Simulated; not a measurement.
# Al2GaSb3: properties of a relaxed candidate

This session takes a relaxed cell of Al2GaSb3 and sets out to see whether it has a gap, which orbitals make up the states near it and how charge is shared.

Program: an electronic-structure code. Level of theory: DFT PBE, scalar-relativistic, plane waves, PAW. These are calculated values, not measurements.

1 further run of the same task is left out (set aside as unsound or not needed).

## 1. The structure to begin with

It takes space group Cmmm (No. 65, orthorhombic). The conventional cell has a = 8.351 Å, b = 9.885 Å, c = 5.314 Å, α = 90.00°, β = 90.00°, γ = 90.00°. Al (site symmetry 2mm) is surrounded by 1 Ga at 2.52 Å and 2 Sb at 2.65 Å. Around Ga (site symmetry mmm) lie 2 Al at 2.52 Å and 4 Sb at 2.66 to 2.88 Å. Around Sb (site symmetry m2m) lie 2 Al at 2.65 Å and 1 Ga at 2.88 Å. Around Sb (site symmetry mmm) lie 2 Ga at 2.66 Å.

Coordinates:

```
CELL_PARAMETERS angstrom
4.17536 -4.94235 0.00000
4.17536 4.94235 0.00000
0.00000 0.00000 5.31389
ATOMIC_POSITIONS crystal
Al 0.19848 0.19848 0.50000
Al 0.80152 0.80152 0.50000
Ga 0.50000 0.50000 0.50000
Sb 0.79146 0.20854 0.50000
Sb 0.20854 0.79146 0.50000
Sb 0.50000 0.50000 0.00000
```

The cell was relaxed beforehand at this level, from a generated guess; it needn't be the stable form of this composition. At a tolerance of 0.05 Å it has space group Cmmm (No. 65); it has 36.55 Å³/atom, an uncorrected energy of +0.51 eV/atom over the elements.

## 2. Bands, states and charges

The input, input.yaml:

```yaml
crystal:
  lattice:
    - [4.1753628077, -4.9423471332, 0.0]
    - [4.1753628077, 4.9423471332, 0.0]
    - [0.0, 0.0, 5.3138851556]
  atoms:
    - { symbol: Al, position: [0.1984758044, 0.1984758044, 0.5] }
    - { symbol: Al, position: [0.8015241956, 0.8015241956, 0.5] }
    - { symbol: Ga, position: [0.5, 0.5, 0.5] }
    - { symbol: Sb, position: [0.7914586295, 0.2085413705, 0.5] }
    - { symbol: Sb, position: [0.2085413705, 0.7914586295, 0.5] }
    - { symbol: Sb, position: [0.5, 0.5, 0.0] }
basis:
  ecutwfc: 420
kpoints:
  mp_grid: { grid: [6, 6, 8] }
  band_path:
    path:
      - [[0.0, 0.0, 0.0], [-0.5, 0.5, 0.0], [-0.42842757, 0.57157243, 0.0]]
      - [[0.42842757, 0.42842757, 0.0], [0.0, 0.0, 0.0], [0.0, 0.0, 0.5], [0.42842757, 0.42842757, 0.5]]
      - [[-0.42842757, 0.57157243, 0.5], [-0.5, 0.5, 0.5], [-0.5, 0.5, 0.0]]
      - [[0.0, 0.0, 0.0], [0.0, 0.5, 0.0], [0.0, 0.5, 0.5], [0.0, 0.0, 0.5], [-0.5, 0.5, 0.5]]
    npoints: 14
hamiltonian:
  xc: pbe
scf:
  occupations: { method: gaussian, width: 0.1 }
  n_extra_bands: 15
output:
  forces: true
  stress: true
  eigenvalues: true
  populations: true
  dos: { projected: true, de: 0.02, nscf_kmesh: { grid: [8, 8, 10] } }
  bader: true
  write_density: true
  write_potential: true
  elf: true
  volumetric_format: npy
```

Launch:

```sh
> dft run input.yaml --threads 1 --pin off --max-ram 2560MiB --backend cpu --events-out ev --progress --plain --runs-dir out
```

The log of the run:

```text
Warning: RAYON_NUM_THREADS=1 ignored (pool sized by the plan → 1); use --threads N
scf.n_extra_bands = 15 over 32 filled bands (N_el = 64.0): the run solves 47 bands
Engine: dft, aarch64-unknown-linux-gnu
Pseudopotentials: kind: paw
Pseudopotential: Al, paw, valence charge 3, recommended cutoff 420 eV (normal), Al.paw
Pseudopotential: Ga, paw, valence charge 13, recommended cutoff 420 eV (normal), Ga.paw
Pseudopotential: Sb, paw, valence charge 15, recommended cutoff 420 eV (normal), Sb.paw
Functional definition: PBE
  parameter kappa = 0.804
  parameter beta = 0.06672455060314922
  exchange = pbe_x(kappa = kappa, mu = beta*pi^2/3)
  correlation = pbe_c(beta = beta)
Crystal: 6 atoms, lattice volume = 219.316 Å³
Basis set: ecut = 420 eV, 4249 PW (Γ), exchange–correlation on 90×90×72 points (8 copies of the dense FFT grid, shifted against one another)
Bands: 47, of which v1, the nominal top of the filled ones, is band 32 counted from 1 (31 counted from 0)
Symmetry: 8 space group operations
Space group: Cmmm (ITA 65), of the structure as read, at distance tolerance 6.0e-5 Å
k-points: 65 of 288
Non-local potential: Al, projectors of the file, l = 0: 2, l = 1: 2, l = 2: 1
Non-local potential: Ga, projectors of the file, l = 0: 2, l = 1: 2, l = 2: 3, l = 3: 1
Non-local potential: Sb, projectors of the file, l = 0: 2, l = 1: 2, l = 2: 2, l = 3: 2
PAW form: soft (Blöchl's): semilocal exchange-correlation on the pseudo side does not see the compensation charge
PAW one-centre angular grid: Al, 110 points (default); XC on 64 Gauss nodes
PAW one-centre angular grid: Ga, 590 points (default); XC on 64 Gauss nodes
PAW one-centre angular grid: Sb, 590 points (default); XC on 64 Gauss nodes
Initial density: superposition of atomic densities (neutral atoms: chi_scale 0, normalization atom), corrected by the library's trained network
Initial wavefunctions: pseudopotential atomic-orbital guess
Functional: x = pbe(κ = 0.804, μ = 0.2195149727645171), c = pbe(β = 0.06672455060314922)
SCF iter   1: F=—  HF=-24308.451747 eV  |F-HF|=—  |Δ(HF+E_count)|=         —  Δρ=1.84e-3  dr2=1.22e-2  ethr=1.77e-3  ⟨swp⟩=8.5  Hψ=14821  notcnv=0  defer=137
preconditioner: auto → LDOS  [metal: Δε(μ)=0.011 eV  Ē_g=11.634 eV  σ=0.100 eV  W_gap=0.06  n_scr=34 (ndim 8)  ℏωp=14.6 eV  f_vac=0.139  D(μ)=3.10/eV (n_scr^D=18)  β→1.0]
SCF iter   2: F=—  HF=-24308.451726 eV  |F-HF|=—  |Δ(HF+E_count)|=   2.14e-5  Δρ=1.29e-3  dr2=2.76e-3  ethr=1.91e-5  ⟨swp⟩=2.1  Hψ=5417  notcnv=0  defer=229
SCF iter   3: F=—  HF=-24308.450668 eV  |F-HF|=—  |Δ(HF+E_count)|=   1.06e-3  Δρ=4.95e-4  dr2=3.96e-4  ethr=4.31e-6  ⟨swp⟩=2.0  Hψ=4324  notcnv=0  defer=229
SCF iter   4: F=—  HF=-24308.450345 eV  |F-HF|=—  |Δ(HF+E_count)|=   3.22e-4  Δρ=1.03e-4  dr2=2.60e-5  ethr=6.19e-7  ⟨swp⟩=2.0  Hψ=3638  notcnv=0  defer=229
SCF iter   5: F=—  HF=-24308.450485 eV  |F-HF|=—  |Δ(HF+E_count)|=   1.40e-4  Δρ=3.62e-5  dr2=4.09e-6  ethr=4.07e-8  ⟨swp⟩=2.0  Hψ=4331  notcnv=0  defer=229
SCF iter   6: F=—  HF=-24308.450488 eV  |F-HF|=—  |Δ(HF+E_count)|=   2.58e-6  Δρ=1.27e-5  dr2=4.60e-7  ethr=6.39e-9  ⟨swp⟩=2.2  Hψ=4393  notcnv=0  defer=229
SCF iter   7: F=-24308.450488 eV  HF=-24308.450488 eV  |F-HF|=8.57e-9  |Δ(HF+E_count)|=   1.29e-7  Δρ=3.55e-6  dr2=4.67e-8  ethr=1.56e-10  ⟨swp⟩=17.4  Hψ=24699  notcnv=0
SCF 1 converged in 7 iterations: F = -24308.450488 eV  dr2 = 4.67e-8
NSCF: frozen V_eff on 158 k-points
NSCF: frozen V_eff on 126 k-points
SCF converged after 7 iterations
Free energy (F): -24308.450488 eV
Harris-Foulkes:  -24308.450488 eV  (|F-HF|=8.57e-9)
Internal energy: -24308.434926 eV  (E = F + TS)
E sigma→0 (E₀):  -24308.442707 eV
Entropy (-TS):   -0.015562 eV (-2.594 meV/atom)
Fermi energy:    4.347081 eV
--- Per-component energies (eV) ---
  E_band       = -832.459882
  E_kinetic    = 773.828094
  E_local      = -9393.364241  (includes V_loc(G=0)·N_el)
  E_nonlocal   = 1530.422942
  E_hartree    = 4275.336117
  E_xc         = -558.384346
  E_vxc        = -396.991234  (∫ρ·V_xc dr)
  E_paw        = -16646.567920  (= ΣΔE_a)
  E_vpaw       = -1897.024755  (= ΣTr[D̂ρ^β])
  E_aug_tail   = -0.000119  (compensation charges beyond the density's cutoff)
  E_ewald      = -4289.705454
  E_smearing   = -0.015562  (= −TS)
  E_closure    = -0.000000  (closes the sum)
  Σ components = -24308.450488   (vs F -24308.450488, Δ=0.00e0)
--- Forces (eV/Å), atoms counted from 1 ---
  atom   1  Al     0.00237523     0.00000000     0.00000000
  atom   2  Al    -0.00237523     0.00000000     0.00000000
  atom   3  Ga    -0.00000000     0.00000000     0.00000000
  atom   4  Sb     0.00000000     0.00246881     0.00000000
  atom   5  Sb     0.00000000    -0.00246881     0.00000000
  atom   6  Sb     0.00000000     0.00000000     0.00000000
  max |Σ_I F_I| component: 8.67e-19 eV/Å
--- Stress (GPa, compression-positive) ---
       -0.025507       0.000000       0.000000
        0.000000      -0.000171       0.000000
        0.000000       0.000000       0.002526
  P = ⅓ Tr σ = -0.0077 GPa (-0.077 kbar)
--- Band table (eV; the first three rows and the last of 65) ---
  k-point 0: bands = ["-24.7234", "-24.6962", "-24.6688", "-24.6575", "-24.6514", "-24.1106", "-24.1059", "-24.0903", "-24.0892", "-24.0852", "-24.0828", "-24.0653", "-24.0644", "-24.0581", "-24.0527", "-10.6111", "-10.5415", "-10.5135", "-10.4816", "-10.4768", "-6.2012", "-4.5184", "-4.1345", "-0.4342", "-0.4056", "0.6693", "1.0360", "1.1787", "1.4686", "2.8602", "3.7617", "4.5444", "4.8118", "5.2091", "5.4955", "6.3447", "7.9325", "8.1717", "9.0737", "9.5363", "9.8833", "9.9610", "9.9744", "10.3602", "10.7229", "11.3713", "11.5261"]
  k-point 1: bands = ["-24.7230", "-24.6962", "-24.6688", "-24.6574", "-24.6514", "-24.1106", "-24.1059", "-24.0904", "-24.0892", "-24.0852", "-24.0828", "-24.0653", "-24.0644", "-24.0581", "-24.0527", "-10.6096", "-10.5415", "-10.5141", "-10.4822", "-10.4768", "-6.1450", "-4.5355", "-4.1255", "-1.1196", "-0.3627", "0.8820", "1.2245", "1.4830", "1.6624", "2.8744", "3.6569", "4.0527", "4.7022", "5.1355", "5.5737", "6.8468", "7.7139", "8.5186", "9.0870", "9.1071", "9.5590", "10.0468", "10.3899", "10.6927", "10.7359", "11.2313", "11.3935"]
  k-point 2: bands = ["-24.7220", "-24.6961", "-24.6688", "-24.6573", "-24.6513", "-24.1106", "-24.1058", "-24.0904", "-24.0893", "-24.0852", "-24.0828", "-24.0654", "-24.0644", "-24.0581", "-24.0527", "-10.6060", "-10.5415", "-10.5157", "-10.4839", "-10.4768", "-5.9860", "-4.6002", "-4.1034", "-1.9600", "-0.2506", "0.9332", "1.3519", "1.5186", "2.5808", "2.9068", "3.4545", "3.8143", "3.9960", "5.2851", "5.7729", "7.3230", "7.4476", "8.4064", "9.2004", "9.3186", "9.5494", "10.3863", "10.5057", "10.6443", "10.9976", "11.1094", "11.3749"]
  k-point 64: bands = ["-24.7206", "-24.6960", "-24.6688", "-24.6570", "-24.6512", "-24.1105", "-24.1058", "-24.0904", "-24.0893", "-24.0844", "-24.0835", "-24.0655", "-24.0643", "-24.0566", "-24.0541", "-10.6003", "-10.5428", "-10.5179", "-10.4862", "-10.4763", "-4.9292", "-4.7992", "-4.5458", "-3.6667", "-0.9007", "1.9184", "2.2161", "2.4085", "2.7094", "2.9033", "3.8241", "3.9948", "5.4678", "5.4697", "6.4469", "6.8131", "7.3006", "7.3361", "7.4526", "7.6019", "8.4561", "9.7935", "10.3203", "10.8403", "11.0435", "11.1279", "11.7420"]
--- Löwdin populations: 6 sites ---
  site symbol       q [e]
     0     Al      2.8286
     1     Al      2.8286
     2     Ga     13.5872
     3     Sb     14.9213
     4     Sb     14.9213
     5     Sb     14.6790
  spilling = 0.003655 (of n_electrons = 64.000000)
--- Bader charges: 6 sites ---
  site symbol  charge [e]  shift [e]
     0     Al      1.2933     0.0045
     1     Al      1.2933     0.0045
     2     Ga     -0.6093     0.0039
     3     Sb     -0.9415     0.0027
     4     Sb     -0.9415     0.0027
     5     Sb     -0.0942     0.0002
  estimated error of the sums over rays = 3.9e-4 e
```

Wall time 2.8 min (1 thread of Arm Neoverse V2, shared host); peak memory 1.1 GiB.

By site:

| atom | Löwdin electrons | Bader charge (e) | Bader volume (Å³) |
| --- | --- | --- | --- |
| Al1 | 2.83 | +1.29 | 18.9 |
| Al2 | 2.83 | +1.29 | 18.9 |
| Ga3 | 13.59 | -0.61 | 23.2 |
| Sb4 | 14.92 | -0.94 | 53.0 |
| Sb5 | 14.92 | -0.94 | 53.0 |
| Sb6 | 14.68 | -0.09 | 47.0 |

The Löwdin counts miss 0.23 of the 64 electrons, which the atomic orbitals do not span, so they are no charges.

bands.tsv at the labelled points (eV, zero at the Fermi level; the bands nearest the Fermi level):

```tsv
point	band 29	band 30	band 31	band 32	band 33	band 34	band 35	band 36
Γ	-2.88	-1.49	-0.58	0.20	0.47	0.86	1.15	2.00
Y	-1.15	-0.65	-0.57	-0.37	0.33	0.95	1.18	1.63
C0	-1.32	-0.68	-0.67	-0.35	0.32	0.79	1.31	1.76
Σ0	-1.32	-0.68	-0.67	-0.35	0.32	0.79	1.31	1.76
Γ	-2.88	-1.49	-0.58	0.20	0.47	0.86	1.15	2.00
Z	-1.77	-1.56	-1.42	-1.03	0.86	0.87	2.53	3.11
A0	-1.85	-1.17	-0.65	-0.61	1.10	1.20	1.96	2.69
E0	-1.85	-1.17	-0.65	-0.61	1.10	1.20	1.96	2.69
T	-1.64	-1.44	-0.52	-0.35	1.12	1.12	2.10	2.47
Y	-1.15	-0.65	-0.57	-0.37	0.33	0.95	1.18	1.63
Γ	-2.88	-1.49	-0.58	0.20	0.47	0.86	1.15	2.00
S	-1.28	-1.03	-0.28	0.07	0.33	0.66	1.23	2.38
R	-1.26	-1.06	-0.59	-0.12	0.29	1.26	1.58	1.87
Z	-1.77	-1.56	-1.42	-1.03	0.86	0.87	2.53	3.11
T	-1.64	-1.44	-0.52	-0.35	1.12	1.12	2.10	2.47
```

States per cell in windows of 1 eV, from dos.tsv and pdos.tsv (zero at the Fermi level):

| from | to | total | Al 3s | Al 3p | Ga 4p | Sb 5s | Sb 5p |
| --- | --- | --- | --- | --- | --- | --- | --- |
| -8 | -7 | 0.52 | 0.06 | 0.06 | 0.02 | 0.08 | 0.14 |
| -7 | -6 | 0.83 | 0.07 | 0.09 | 0.07 | 0.17 | 0.20 |
| -6 | -5 | 1.13 | 0.28 | 0.06 | 0.19 | 0.18 | 0.28 |
| -5 | -4 | 2.00 | 0.57 | 0.12 | 0.48 | 0.17 | 0.61 |
| -4 | -3 | 1.96 | 0.33 | 0.21 | 0.34 | 0.12 | 0.88 |
| -3 | -2 | 2.97 | 0.19 | 0.61 | 0.32 | 0.13 | 1.63 |
| -2 | -1 | 4.69 | 0.16 | 1.01 | 0.29 | 0.17 | 2.92 |
| -1 | 0 | 3.82 | 0.07 | 0.63 | 0.20 | 0.13 | 2.66 |
| 0 | 1 | 3.69 | 0.12 | 0.35 | 0.14 | 0.08 | 2.84 |
| 1 | 2 | 1.98 | 0.45 | 0.42 | 0.10 | 0.09 | 0.61 |
| 2 | 3 | 3.85 | 0.29 | 1.81 | 0.28 | 0.22 | 0.80 |
| 3 | 4 | 4.41 | 0.22 | 1.70 | 0.31 | 0.17 | 1.13 |
| 4 | 5 | 3.27 | 0.19 | 0.65 | 0.30 | 0.12 | 0.48 |
| 5 | 6 | 4.59 | 0.18 | 0.81 | 0.24 | 0.10 | 0.45 |

A further 46 or so states lie below the table's range.

The maps below are laid out on this run's own conventional cell (a, b, c = 8.351, 9.885, 5.314 Å).

Density in a lattice plane of the grid's cell (edges 8.35 and 9.88 Å, at 0.500 of the third edge), which holds Al and Ga and Sb.

Ten even steps from '0' (0.05 e/Å³) to '9' (39.16 e/Å³):
```
00000000001000000000
00000000000000000000
10000000000000000000
52000000000000000002
20000000002000000000
00000000025200000000
00000000001000000000
00000000000000000000
10000000000000000000
92000000000000000002
10000000000000000000
00000000000000000000
00000000001000000000
00000000025200000000
20000000002000000000
52000000000000000002
10000000000000000000
00000000000000000000
00000000001000000000
00000000029200000000
```
Columns run along the first of these edges and rows up along the second, over one cell in 20 and 20 even steps from the bottom left corner. Atoms in the plane (fractional): Al at (0.20, 0.00), Al at (0.70, 0.50), Al at (0.30, 0.50), Al at (0.80, 0.00), Ga at (0.00, 0.50), Ga at (0.50, 0.00), Sb at (0.00, 0.21), Sb at (0.50, 0.71), Sb at (0.00, 0.79), Sb at (0.50, 0.29).

ELF in the same plane.

Values, 12 rows by 10 columns:
```
0.40 0.81 0.65 0.59 0.36 0.25 0.36 0.59 0.65 0.81
0.03 0.38 0.61 0.10 0.43 0.53 0.43 0.10 0.61 0.38
0.04 0.39 0.26 0.26 0.39 0.04 0.39 0.26 0.26 0.39
0.53 0.43 0.10 0.61 0.38 0.03 0.38 0.61 0.10 0.43
0.25 0.36 0.59 0.65 0.81 0.40 0.81 0.65 0.59 0.36
0.28 0.36 0.83 0.63 0.36 0.26 0.36 0.63 0.83 0.36
0.25 0.36 0.59 0.65 0.81 0.40 0.81 0.65 0.59 0.36
0.53 0.43 0.10 0.61 0.38 0.03 0.38 0.61 0.10 0.43
0.04 0.39 0.26 0.26 0.39 0.04 0.39 0.26 0.26 0.39
0.03 0.38 0.61 0.10 0.43 0.53 0.43 0.10 0.61 0.38
0.40 0.81 0.65 0.59 0.36 0.25 0.36 0.59 0.65 0.81
0.26 0.36 0.63 0.83 0.36 0.28 0.36 0.83 0.63 0.36
```
Columns run along the first of these edges and rows up along the second, over one cell in 10 and 12 even steps from the bottom left corner. Atoms in the plane (fractional): Al at (0.20, 0.00), Al at (0.70, 0.50), Al at (0.30, 0.50), Al at (0.80, 0.00), Ga at (0.00, 0.50), Ga at (0.50, 0.00), Sb at (0.00, 0.21), Sb at (0.50, 0.71), Sb at (0.00, 0.79), Sb at (0.50, 0.29).

Both are smooth fields of the valence electrons: close to the nuclei they are not physical.

Outside the cores ELF peaks at 0.90 on the Al–Sb line, 0.9 Å from Al; 0.90 on the Al–Ga line, 0.9 Å from Al; 0.65 beside Sb, off the lines to its neighbours, 1.4 Å from Sb.

(Part 1 of 2 ends here.)
